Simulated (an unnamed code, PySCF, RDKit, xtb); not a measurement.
# LiAlSi3H8: from the formula to a structure, part 3 of 3

Given the formula LiAlSi3H8 and nothing else, which arrangement of the atoms is the most stable in the gas at 298.15 K, and what are its properties?

xtb, the unnamed code and PySCF; isolated molecules.

## (14) Density, orbitals and dipole (PBE0/def2-SVPD)

input.yaml reads:

```yaml
crystal:
  periodic: [false, false, false]
  atoms:
    - {symbol: Al, position_ang: [0.944363, -0.020547, -0.892289]}
    - {symbol: Li, position_ang: [2.257620, -1.363313, 0.995438]}
    - {symbol: Si, position_ang: [0.251917, 0.029687, 1.574060]}
    - {symbol: Si, position_ang: [-1.331065, -0.443289, -0.124203]}
    - {symbol: Si, position_ang: [-2.868331, 1.308376, -0.357113]}
    - {symbol: H, position_ang: [-0.004363, 0.895080, 2.761976]}
    - {symbol: H, position_ang: [0.634602, -1.340551, 2.161847]}
    - {symbol: H, position_ang: [-2.013887, -1.770119, -0.036005]}
    - {symbol: H, position_ang: [1.528764, 1.139274, -1.804191]}
    - {symbol: H, position_ang: [1.927162, -1.363639, -0.772714]}
    - {symbol: H, position_ang: [-3.571430, 1.252810, -1.671152]}
    - {symbol: H, position_ang: [-2.147017, 2.611437, -0.284076]}
    - {symbol: H, position_ang: [-3.911772, 1.306595, 0.708694]}
basis:
  gaussian: {orbitals: def2-SVPD}
output: {forces: true, orbitals: {seedname: orbitals}}
hamiltonian: {xc: {name: PBE0}}
```

Command:

```console
dft run input.yaml --threads 2 --pin off --max-ram 4350MiB --events-out events.jsonl --progress --plain --runs-dir runs
```

Log, shortened:

```text
Warning: RAYON_NUM_THREADS=2 ignored (pool sized by the plan → 2); use --threads N
Functional definition: PBE0
  name "PBE0"
[...]
1701 factors; integrals over basis functions are off by at most 1.0e-3 eV
[...]
mean field -30541.57540754 eV, -1122.3821944038 hartree, gradient 2.9e-5 eV, S^2 0.000000; 0 other end points of the search recorded, 0 dependent functions left out
[...]
Atom 8 at     1.528764     1.139274    -1.804191 Å, force    -0.006691     0.000333    -0.001370 eV/Å
Atom 9 at     1.927162    -1.363639    -0.772714 Å, force    -0.015302    -0.003582     0.069895 eV/Å
Atom 10 at    -3.571430     1.252810    -1.671152 Å, force    -0.026513    -0.031915    -0.091235 eV/Å
Atom 11 at    -2.147017     2.611437    -0.284076 Å, force     0.071975     0.079275     0.007387 eV/Å
Atom 12 at    -3.911772     1.306595     0.708694 Å, force    -0.052801    -0.027497     0.081754 eV/Å
Dipole moment:     0.921472    -0.652187     0.453773 e Å
```

It took 7.8 s on 2 threads of Intel Xeon at 2.70GHz, shared host.

## (15) Frequencies after a tight-binding relaxation (GFN2-xTB)

start.xyz reads:

```xyz
13
c257ar
Al     0.944363    -0.020547    -0.892289
Li     2.257620    -1.363313     0.995438
Si     0.251917     0.029687     1.574060
Si    -1.331065    -0.443289    -0.124203
Si    -2.868331     1.308376    -0.357113
H     -0.004363     0.895080     2.761976
H      0.634602    -1.340551     2.161847
H     -2.013887    -1.770119    -0.036005
H      1.528764     1.139274    -1.804191
H      1.927162    -1.363639    -0.772714
H     -3.571430     1.252810    -1.671152
H     -2.147017     2.611437    -0.284076
H     -3.911772     1.306595     0.708694
```

Command:

```console
xtb start.xyz --gfn 2 --ohess tight
```

Log, shortened:

```text
[...]
         ::                     SUMMARY                     ::
         :::::::::::::::::::::::::::::::::::::::::::::::::::::
         :: total energy             -10.571896660563 Eh    ::
         :: gradient norm              0.000083861644 Eh/a0 ::
         :: HOMO-LUMO gap              1.568135526587 eV    ::
         ::.................................................::
         :: SCC energy               -10.648480284853 Eh    ::
         :: -> isotropic ES            0.063342022963 Eh    ::
         :: -> anisotropic ES         -0.010920996299 Eh    ::
         :: -> anisotropic XC         -0.014663767293 Eh    ::
         :: -> dispersion             -0.016462431909 Eh    ::
         :: repulsion energy           0.076583624291 Eh    ::
         :: add. restraining           0.000000000000 Eh    ::
         :: total charge               0.000000000000 e     ::
         :::::::::::::::::::::::::::::::::::::::::::::::::::::
[...]
          | TOTAL ENERGY              -10.571896660513 Eh   |
          | TOTAL ENTHALPY            -10.503184676756 Eh   |
          | TOTAL FREE ENERGY         -10.552654388344 Eh   |
          | GRADIENT NORM               0.000083833909 Eh/α |
[...]
```

## (16) Electronic excitations (TD-PBE0/def2-SVPD)

An in-house driver calls PySCF's response routines at TD-PBE0/def2-SVPD; it has no typed input.

Log:

```text
coarse grid: 12536 points
cycle   1  E = -1122.2349804739  dE = -1.324e-01  |g| = 1.650e-01  |ddm| = 3.916e+00
cycle   2  E = -1122.2424265047  dE = -7.446e-03  |g| = 9.799e-02  |ddm| = 7.536e-01
cycle   3  E = -1122.2459456889  dE = -3.519e-03  |g| = 4.397e-02  |ddm| = 3.092e-01
cycle   4  E = -1122.2468060228  dE = -8.603e-04  |g| = 3.962e-03  |ddm| = 1.018e-01
cycle   5  E = -1122.2468122283  dE = -6.206e-06  |g| = 1.546e-03  |ddm| = 1.271e-02
final grid: 101496 points
cycle   6  E = -1122.3823334451  dE = -2.190e-05  |g| = 2.115e-03  |ddm| = 5.669e-02
cycle   7  E = -1122.3823329532  dE =  4.918e-07  |g| = 2.387e-03  |ddm| = 1.075e-02
cycle   8  E = -1122.3823355310  dE = -2.578e-06  |g| = 2.025e-04  |ddm| = 5.706e-03
cycle   9  E = -1122.3823355519  dE = -2.094e-08  |g| = 5.247e-05  |ddm| = 8.023e-04
cycle  10  E = -1122.3823355533  dE = -1.394e-09  |g| = 2.264e-05  |ddm| = 2.039e-04
cycle  11  E = -1122.3823355536  dE = -2.519e-10  |g| = 3.993e-06  |ddm| = 6.576e-05
converged SCF energy = -1122.3823355536

Static polarisability (au): isotropic 150.086, principal 120.840 144.369 185.047

Singlet excitations
state   eV       nm        f      main configurations
  1   3.5423    350.0   0.02092   H->L 0.89, H-1->L 0.09
  2   3.7748    328.5   0.00448   H-1->L 0.83, H->L 0.09
  3   4.2629    290.8   0.03977   H->L+1 0.92
  4   4.3308    286.3   0.00989   H-1->L+1 0.71, H-1->L+2 0.13
  5   4.4313    279.8   0.04190   H->L+2 0.80, H-1->L+1 0.10
  6   4.6725    265.3   0.00477   H-1->L+2 0.78, H-1->L+1 0.11
  7   4.8682    254.7   0.00377   H->L+4 0.53, H->L+3 0.39
  8   4.9423    250.9   0.03870   H-1->L+3 0.64, H-1->L+4 0.17

Triplet excitations (Tamm-Dancoff, eV): 3.2637 3.5061 3.6400
```

The roots found:

```
excited state  energy (eV)  strength
            1        3.542    0.0209
            2        3.775    0.0045
            3        4.263    0.0398
            4        4.331    0.0099
            5        4.431    0.0419
            6        4.673    0.0048
            7        4.868    0.0038
            8        4.942    0.0387
```

## (17) NMR shieldings (GIAO PBE0/pcSseg-1)

An in-house driver calls PySCF's response routines at GIAO PBE0/pcSseg-1; it has no typed input.

Log:

```text
coarse grid: 12536 points
cycle   1  E = -1122.6611787140  dE = -1.182e-01  |g| = 1.724e-01  |ddm| = 3.390e+00
cycle   2  E = -1122.6688266169  dE = -7.648e-03  |g| = 9.309e-02  |ddm| = 5.271e-01
cycle   3  E = -1122.6714408253  dE = -2.614e-03  |g| = 4.106e-02  |ddm| = 2.255e-01
cycle   4  E = -1122.6720721970  dE = -6.314e-04  |g| = 5.550e-03  |ddm| = 7.766e-02
cycle   5  E = -1122.6720800466  dE = -7.850e-06  |g| = 1.307e-03  |ddm| = 9.637e-03
final grid: 101496 points
cycle   6  E = -1122.6875196239  dE = -2.059e-05  |g| = 2.777e-03  |ddm| = 1.988e-02
cycle   7  E = -1122.6875194524  dE =  1.715e-07  |g| = 2.423e-03  |ddm| = 8.583e-03
cycle   8  E = -1122.6875213803  dE = -1.928e-06  |g| = 4.222e-04  |ddm| = 5.268e-03
cycle   9  E = -1122.6875214559  dE = -7.560e-08  |g| = 4.942e-05  |ddm| = 1.007e-03
cycle  10  E = -1122.6875214567  dE = -8.299e-10  |g| = 2.105e-05  |ddm| = 1.545e-04
converged SCF energy = -1122.6875214567

GIAO shielding tensors (ppm)
atom      isotropic    diamagn.    paramagn.     s11        s22        s33       span
  0 Al     476.731     794.663    -317.932    432.666    440.555    556.972    124.306
  1 Li      88.728     101.735     -13.007     79.623     89.844     96.717     17.094
  2 Si     511.513     883.032    -371.518    419.415    469.359    645.767    226.352
  3 Si     553.862     882.187    -328.325    469.425    505.120    687.042    217.617
  4 Si     452.386     879.357    -426.971    426.832    457.249    473.077     46.245
  5 H       28.269      30.633      -2.364     23.578     26.106     35.122     11.544
  6 H       30.412      31.934      -1.523     26.014     29.132     36.089     10.075
  7 H       28.749      30.019      -1.270     22.907     26.071     37.269     14.362
  8 H       27.363      28.183      -0.820     23.910     25.387     32.790      8.880
  9 H       28.846      29.627      -0.782     25.796     27.572     33.169      7.373
 10 H       27.464      28.094      -0.630     23.616     25.191     33.584      9.968
 11 H       27.906      28.905      -0.999     24.382     26.405     32.931      8.549
 12 H       27.359      28.039      -0.679     23.363     25.306     33.409     10.046
```

Isotropic shieldings (absolute, not shifts):

```
atoms  shielding (ppm)
  Al1            476.7
  Li2             88.7
  Si3            511.5
  Si4            553.9
  Si5            452.4
   H6            28.27
   H7            30.41
   H8            28.75
   H9            27.36
  H10            28.85
  H11            27.46
  H12            27.91
  H13            27.36
```

## (18) The cation at the same geometry (PBE0/def2-SVPD)

input.yaml, as its differences from that of step 14:

```diff
@@ -18,3 +18,4 @@
   gaussian: {orbitals: def2-SVPD}
-output: {forces: true, orbitals: {seedname: orbitals}}
-hamiltonian: {xc: {name: PBE0}}
+total_charge: 1
+magnetization: {spin_polarized: true, initial_magnetization: 1}
+hamiltonian: {xc: pbe0}
```

Command:

```console
dft run input.yaml --threads 2 --pin off --max-ram 4350MiB --events-out events.jsonl --progress --plain --runs-dir runs
```

Log, shortened:

```text
Warning: RAYON_NUM_THREADS=2 ignored (pool sized by the plan → 2); use --threads N
[... 2 set-up lines as earlier in the session ...]
[...]
1641 factors; their error is unknown
[...]
mean field -30533.94970035 eV, -1122.1019548335 hartree, gradient 7.4e-6 eV, S^2 0.759425; 3 other end points of the search recorded, 0 dependent functions left out
reference -30533.94977268 eV, -1122.1019574916 hartree; 33, 32 occupied and 139, 140 virtual orbitals, 1641 factors
Total energy: -30533.94977268 eV, -1122.1019574916 hartree
```

Run time: 38 s. Hardware: 2 threads of Intel Xeon at 2.70GHz, shared host; peak memory 1 GiB.

Difference from the parent: 7.63 eV.

## (19) The anion at the same geometry (PBE0/def2-SVPD)

input.yaml, as its differences from that of step 18:

```diff
@@ -17,5 +17,11 @@
 basis:
-  gaussian: {orbitals: def2-SVPD}
-total_charge: 1
-magnetization: {spin_polarized: true, initial_magnetization: 1}
-hamiltonian: {xc: pbe0}
+  gaussian:
+    orbitals: def2-SVPD
+total_charge: -1
+magnetization:
+  spin_polarized: true
+  initial_magnetization: 1
+hamiltonian:
+  xc: pbe0
+scf:
+  lower_state_search: "off"
```

Command:

```console
dft run input.yaml --threads 2 --pin off --max-ram 4350MiB --events-out events.jsonl --progress --plain --runs-dir runs
```

Log, shortened:

```text
Warning: RAYON_NUM_THREADS=2 ignored (pool sized by the plan → 2); use --threads N
[... 2 set-up lines as earlier in the session ...]
[...]
1641 factors; their error is unknown
[...]
mean field -30542.18465424 eV, -1122.4045838070 hartree, gradient 6.5e-6 eV, S^2 0.750518; 0 other end points of the search recorded, 0 dependent functions left out
reference -30542.18471691 eV, -1122.4045861101 hartree; 34, 33 occupied and 138, 139 virtual orbitals, 1641 factors
Total energy: -30542.18471691 eV, -1122.4045861101 hartree
Checks for a lower state left out: stability, starts, cluster_reference, orbital_swaps, neighbouring_geometries, increment
```

Run time: 7.8 s. Hardware: 2 threads of Intel Xeon at 2.70GHz, shared host.

Parent less the species with the added electron: 0.61 eV.

## (20) The triplet at the same geometry (PBE0/def2-SVPD)

input.yaml, as its differences from that of step 19:

```diff
@@ -17,11 +17,4 @@
 basis:
-  gaussian:
-    orbitals: def2-SVPD
-total_charge: -1
-magnetization:
-  spin_polarized: true
-  initial_magnetization: 1
-hamiltonian:
-  xc: pbe0
-scf:
-  lower_state_search: "off"
+  gaussian: {orbitals: def2-SVPD}
+magnetization: {spin_polarized: true, initial_magnetization: 2}
+hamiltonian: {xc: pbe0}
```

Command:

```console
dft run input.yaml --threads 2 --pin off --max-ram 4350MiB --events-out events.jsonl --progress --plain --runs-dir runs
```

Log, shortened:

```text
Warning: RAYON_NUM_THREADS=2 ignored (pool sized by the plan → 2); use --threads N
[... 2 set-up lines as earlier in the session ...]
[...]
1641 factors; their error is unknown
[...]
mean field -30538.33103925 eV, -1122.2629660681 hartree, gradient 1.0e-5 eV, S^2 2.007283; 8 other end points of the search recorded, 0 dependent functions left out
reference -30538.33110743 eV, -1122.2629685738 hartree; 34, 32 occupied and 138, 140 virtual orbitals, 1641 factors
Total energy: -30538.33110743 eV, -1122.2629685738 hartree
```

Wall time 36 s (2 threads of Intel Xeon at 2.70GHz, shared host); peak memory 0.79 GiB.

It lies 3.24 eV above the singlet.

## (21) What came out

This closing draws on all 3 parts.

| quantity | value |
| --- | --- |
| lowest structure found | hydrogen-bridged, singlet, C1 |
| next finalist | [Li][Si]([AlH2])([SiH3])[SiH3], singlet, 2.9 kcal/mol higher in G |
| share at equilibrium, among the finalists | 99.3 % |
| funnel | 105 starts, 103 minima at GFN2-xTB, 19 screening runs, 5 rescued, 5 relaxed, 4 ranked |
| harmonic wavenumbers, lowest and highest (B3LYP/6-31G*) | 66 and 2231 cm⁻¹ |
| rotational constants, same geometry | 0.1125, 0.0391, 0.03361 cm⁻¹ |
| dipole moment (PBE0/def2-SVPD) | 5.84 D |
| HOMO energy (PBE0/def2-SVPD) | -6.01 eV |
| LUMO energy (PBE0/def2-SVPD) | -1.42 eV |
| HOMO–LUMO gap (PBE0/def2-SVPD) | 4.58 eV |
| lowest excitation (TD-PBE0/def2-SVPD) | 3.54 eV (f = 0.021) |
| strongest of the states computed, same level | 4.43 eV (f = 0.042) |
| lowest triplet excitation, same level, Tamm-Dancoff | 3.26 eV |
| vertical ionisation energy | 7.63 eV |
| vertical electron affinity | 0.61 eV |
| vertical triplet less singlet | +3.24 eV |

**Reading.** The search ends on a hydrogen-bridged structure, in which H10 bridges Al1 and Li2 (1.669 and 1.799 Å). The margin, 2.9 kcal/mol, is modest. r2SCAN-D4/def2-SVP, B3LYP/6-31G* and MP2/def2-SVP already put its bonding pattern lowest among the structures in one piece; HF/def2-SVP favours the singlet [Li][Si]([AlH2])([SiH3])[SiH3]. 51 minima inside the window were never screened. The search is not exhaustive (a finite list of starts, one conformer a finalist), so a lower isomer can't be ruled out. Patterns outside the rules of the enumeration were met only by chance. Bonds to the alkali or alkaline-earth atom are largely ionic, and its place along soft bends is ill-defined. The lowest isomer need not be the one that is made and kept in a bottle, which depends on barriers.
